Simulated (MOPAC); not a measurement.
# PM6-D3H4 run of BN2H5S (SMILES NB(N)S)

Aim: the adiabatic ionisation energy of BN2H5S at PM6-D3H4, from 2 runs. 

Program for the calculation: MOPAC 23.2.5.

5 further runs of the same task are left out: 5 set aside as unsound or not needed.

## Step 1: The molecule

BN2H5S: 9 atoms, total charge 0, spin state singlet. As SMILES, `NB(N)S`. All atoms were displaced at random from a relaxed shape. The run starts from this shape.

Bond lengths: N1–B2 1.404 Å, B2–N3 1.408 Å, B2–S4 1.834 Å, N1–H5 1.017 Å, N1–H6 0.987 Å, N3–H7 1.009 Å, N3–H8 1.006 Å, S4–H9 1.347 Å. Angles: N1–B2–N3 122.3°, N1–B2–S4 121.8°, N3–B2–S4 115.9°, B2–N1–H5 123.8°, B2–N1–H6 122.8°, B2–N3–H7 123.5°, B2–N3–H8 124.0°, B2–S4–H9 96.8°, H5–N1–H6 113.4°, H7–N3–H8 112.5°.

## Step 2: A structure relaxation at PM6-D3H4

The input, bh5n2s.mop:

```
EF MULLIK GRADIENTS DISP GNORM=0.01 CYCLES=300 PM6-D3H4 AUX(PRECISION=6) T=10M THREADS=1
BH5N2S

N 0.052795 1 1.057861 1 -0.630965 1
B -0.019324 1 -0.107918 1 0.148167 1
N 0.790355 1 -1.231477 1 -0.103535 1
S -1.200166 1 -0.266631 1 1.542881 1
H 0.666702 1 1.163730 1 -1.435426 1
H -0.452933 1 1.877195 1 -0.414186 1
H 0.691193 1 -2.109322 1 0.384626 1
H 1.555871 1 -1.237616 1 -0.756759 1
H -1.964881 1 0.796846 1 1.226718 1
```

On the command line:

```bash
$ mopac bh5n2s.mop
```

bh5n2s.out:

```text
MOPAC v23.2.5
PM6-D3H4 CALCULATION RESULTS
[...]
 *  GNORM      - EXIT WHEN GRADIENT NORM DROPS BELOW 0.010
[...]
           Empirical Formula: H5 N2 B S  =     9 atoms
      MOLECULAR POINT GROUP   :   C1
[...]
 CYCLE:     1 TIME:   0.008 TIME LEFT: 10.00M  GRAD.:    52.003 HEAT: -51.17439
[...]
 CYCLE:    55 TIME:   0.000 TIME LEFT: 10.00M  GRAD.:     0.029 HEAT: -52.99029
[...]
     SCF FIELD WAS ACHIEVED
[...]
                              SUM =        -52.99029 KCAL/MOL = FINAL HEAT OF FORMATION
          TOTAL ENERGY            =       -659.75893 EV
          ELECTRONIC ENERGY       =      -2028.29942 EV
          CORE-CORE REPULSION     =       1368.54048 EV
          COSMO AREA              =        109.90 SQUARE ANGSTROMS
          COSMO VOLUME            =         95.32 CUBIC ANGSTROMS
          GRADIENT NORM           =          0.02927          =       0.00976 PER ATOM
          IONIZATION POTENTIAL    =          8.830815 EV
          HOMO LUMO ENERGIES (EV) =         -8.831  0.517
          NO. OF FILLED LEVELS    =         12
          MOLECULAR WEIGHT        =         75.9229         POINT GROUP:  C1
[...]
                             CARTESIAN COORDINATES
   1    N        0.019503418     1.078198938    -0.659979950
   2    B       -0.004768521    -0.112493450     0.131507616
   3    N        0.815463264    -1.254354657    -0.077021826
   4    S       -1.170257349    -0.241324667     1.540894499
   5    H        0.722701647     1.193998118    -1.373292106
   6    H       -0.415605722     1.917216693    -0.311690150
   7    H        0.633786284    -2.104733097     0.433129082
   8    H        1.471640407    -1.295281066    -0.838059615
   9    H       -2.102415223     0.661358684     1.169974338
           Empirical Formula: H5 N2 B S  =     9 atoms
      MOLECULAR POINT GROUP   :   C1
[...]
              NET ATOMIC CHARGES AND DIPOLE CONTRIBUTIONS
  ATOM NO.   TYPE          CHARGE      No. of ELECS.   s-Pop       p-Pop       d-Pop
    1          N          -0.547322        5.5473     1.46884     4.07849
    2          B           0.273743        2.7263     0.92069     1.80557
    3          N          -0.530865        5.5309     1.45326     4.07761
    4          S          -0.392802        6.3928     1.91736     4.36540     0.11004
    5          H           0.242238        0.7578     0.75776
    6          H           0.253557        0.7464     0.74644
    7          H           0.263236        0.7368     0.73676
    8          H           0.243638        0.7564     0.75636
    9          H           0.194578        0.8054     0.80542
 DIPOLE           X         Y         Z       TOTAL
 POINT-CHG.     0.964     0.837    -2.120     2.475
 HYBRID         0.495    -0.021    -0.161     0.521
 SUM            1.459     0.815    -2.281     2.828
[...]
 * JOB ENDED NORMALLY *
[...]
```

It took 0.24 s on 1 thread of Arm Neoverse N1, shared host.

Steps, from the record of the run:

```csv
step,energy from the first frame kept (eV),largest force (eV/Å)
0,0.0000,1.3479
3,-0.0631,0.5521
6,-0.0713,0.1647
9,-0.0734,0.1452
12,-0.0746,0.0789
15,-0.0754,0.0595
18,-0.0766,0.0519
21,-0.0777,0.0189
24,-0.0778,0.0123
27,-0.0779,0.0210
30,-0.0781,0.0210
33,-0.0783,0.0174
36,-0.0783,0.0130
39,-0.0785,0.0226
42,-0.0787,0.0317
45,-0.0787,0.0068
48,-0.0787,0.0023
51,-0.0787,0.0015
54,-0.0787,0.0008
```

After the run. Bond lengths: N1–B2 1.430 Å, B2–N3 1.421 Å, B2–S4 1.833 Å, N1–H5 1.008 Å, N1–H6 1.007 Å, N3–H7 1.008 Å, N3–H8 1.006 Å, S4–H9 1.350 Å. Angles: N1–B2–N3 125.3°, N1–B2–S4 119.7°, N3–B2–S4 115.0°, B2–N1–H5 119.9°, B2–N1–H6 119.7°, B2–N3–H7 120.0°, B2–N3–H8 121.3°, B2–S4–H9 100.4°, H5–N1–H6 116.8°, H7–N3–H8 117.8°.

## Step 3: The doublet cation: a structure relaxation at PM6-D3H4

The input, calc.mop:

```
CHARGE=1 DOUBLET CYCLES=300 DISP UHF GNORM=0.05 PM6-D3H4 AUX(PRECISION=9) THREADS=1
job BH5N2S

N      0.019503 1     1.078199 1    -0.659980 1
B     -0.004769 1    -0.112493 1     0.131508 1
N      0.815463 1    -1.254355 1    -0.077022 1
S     -1.170257 1    -0.241325 1     1.540894 1
H      0.722702 1     1.193998 1    -1.373292 1
H     -0.415606 1     1.917217 1    -0.311690 1
H      0.633786 1    -2.104733 1     0.433129 1
H      1.471640 1    -1.295281 1    -0.838060 1
H     -2.102415 1     0.661359 1     1.169974 1
```

On the command line:

```bash
$ mopac calc.mop
```

calc.out, shortened:

```text
MOPAC v23.2.5
PM6-D3H4 CALCULATION RESULTS
[...]
 *  GNORM      - EXIT WHEN GRADIENT NORM DROPS BELOW 0.050
[...]
           Empirical Formula: H5 N2 B S  =     9 atoms
      MOLECULAR POINT GROUP   :   C1
[...]
 CYCLE:     1 TIME:   0.008 TIME LEFT:  2.00D  GRAD.:    49.420 HEAT:  144.7043
[...]
 CYCLE:    74 TIME:   0.008 TIME LEFT:  2.00D  GRAD.:     0.032 HEAT:  143.2810
[...]
     SCF FIELD WAS ACHIEVED
[...]
                              SUM =        143.28098 KCAL/MOL = FINAL HEAT OF FORMATION
          TOTAL ENERGY            =       -651.24420 EV
          ELECTRONIC ENERGY       =      -2018.07434 EV
          CORE-CORE REPULSION     =       1366.83014 EV
          COSMO AREA              =        110.04 SQUARE ANGSTROMS
          COSMO VOLUME            =         95.26 CUBIC ANGSTROMS
          GRADIENT NORM           =          0.03216          =       0.01072 PER ATOM
          IONIZATION POTENTIAL    =         14.080090 EV
          ALPHA SOMO LUMO (EV)    =        -14.404 -5.843
          BETA  SOMO LUMO (EV)    =        -14.080 -8.159
          NO. OF ALPHA ELECTRONS  =         12
          NO. OF BETA  ELECTRONS  =         11
          MOLECULAR WEIGHT        =         75.9229         POINT GROUP:  C1
[...]
                             CARTESIAN COORDINATES
[...]
              NET ATOMIC CHARGES AND DIPOLE CONTRIBUTIONS
  ATOM NO.   TYPE          CHARGE      No. of ELECS.   s-Pop       p-Pop       d-Pop
    1          N          -0.511802        5.5118     1.45239     4.05942
    2          B           0.273529        2.7265     0.89789     1.82858
    3          N          -0.495747        5.4957     1.45233     4.04342
    4          S           0.421570        5.5784     1.88713     3.52622     0.16508
    5          H           0.285880        0.7141     0.71412
    6          H           0.275317        0.7247     0.72468
    7          H           0.280821        0.7192     0.71918
    8          H           0.285253        0.7147     0.71475
    9          H           0.185179        0.8148     0.81482
 DIPOLE           X         Y         Z       TOTAL
 POINT-CHG.    -1.244     0.648     0.776     1.603
 HYBRID         0.186    -0.041    -0.135     0.233
 SUM           -1.059     0.607     0.641     1.378
[...]
                    (S**2)  =    0.761440
[...]
 * JOB ENDED NORMALLY *
[...]
```

Wall time 0.37 s (1 thread of Arm Neoverse N1, shared host).

Steps, from the record of the run:

```csv
step,energy from the first frame kept (eV),largest force (eV/Å)
0,0.0000,1.3051
3,-0.0367,1.1076
6,-0.0532,0.1563
9,-0.0574,0.1215
12,-0.0591,0.0168
15,-0.0592,0.0177
18,-0.0594,0.0141
21,-0.0597,0.0293
24,-0.0601,0.0298
27,-0.0604,0.0129
30,-0.0608,0.0154
33,-0.0610,0.0160
36,-0.0611,0.0166
39,-0.0612,0.0089
42,-0.0613,0.0042
45,-0.0613,0.0056
48,-0.0613,0.0044
51,-0.0614,0.0100
54,-0.0616,0.0675
57,-0.0617,0.0077
60,-0.0617,0.0026
63,-0.0617,0.0056
66,-0.0617,0.0022
69,-0.0617,0.0023
72,-0.0617,0.0015
73,-0.0617,0.0011
```

After the run. Bond lengths: N1–B2 1.407 Å, B2–N3 1.409 Å, B2–S4 1.858 Å, N1–H5 1.020 Å, N1–H6 1.011 Å, N3–H7 1.013 Å, N3–H8 1.020 Å, S4–H9 1.341 Å. Angles: N1–B2–N3 129.0°, N1–B2–S4 119.1°, N3–B2–S4 112.0°, B2–N1–H5 119.5°, B2–N1–H6 124.6°, B2–N3–H7 124.2°, B2–N3–H8 119.6°, B2–S4–H9 105.1°, H5–N1–H6 116.0°, H7–N3–H8 116.1°.

## Step 4: Summary of results

Level: PM6-D3H4.

| quantity | value |
| --- | --- |
| run 1, PM6-D3H4: total energy at the end | -24.24569 Eh |
| run 1, PM6-D3H4: dipole moment | 2.83 D |
| run 1, PM6-D3H4: HOMO energy | -8.83 eV |
| run 1, PM6-D3H4: LUMO energy | 0.52 eV |
| run 1, PM6-D3H4: HOMO–LUMO gap | 9.35 eV |
| run 1, PM6-D3H4: dispersion energy | -2.13 kJ/mol |
| run 1, PM6-D3H4: heat of formation | -53.0 kcal/mol |
| doublet cation: total energy at the end | -23.93278 Eh |
| doublet cation: HOMO energy (over α and β) | -14.08 eV |
| doublet cation: LUMO energy (over α and β) | -8.16 eV |
| doublet cation: dispersion energy | -2.17 kJ/mol |
| doublet cation: heat of formation | 143.3 kcal/mol |
| doublet cation: ⟨S²⟩ | 0.761 |
| adiabatic ionisation energy (to the doublet cation, no zero-point term) | 8.511 eV |

What this shows: The adiabatic ionisation energy (to the doublet cation, no zero-point term) is 8.51 eV (821 kJ/mol). The optimisation (run 1, PM6-D3H4) took 54 steps and changed the energy by -0.079 eV. The optimisation (doublet cation) took 73 steps and changed the energy by -0.062 eV.
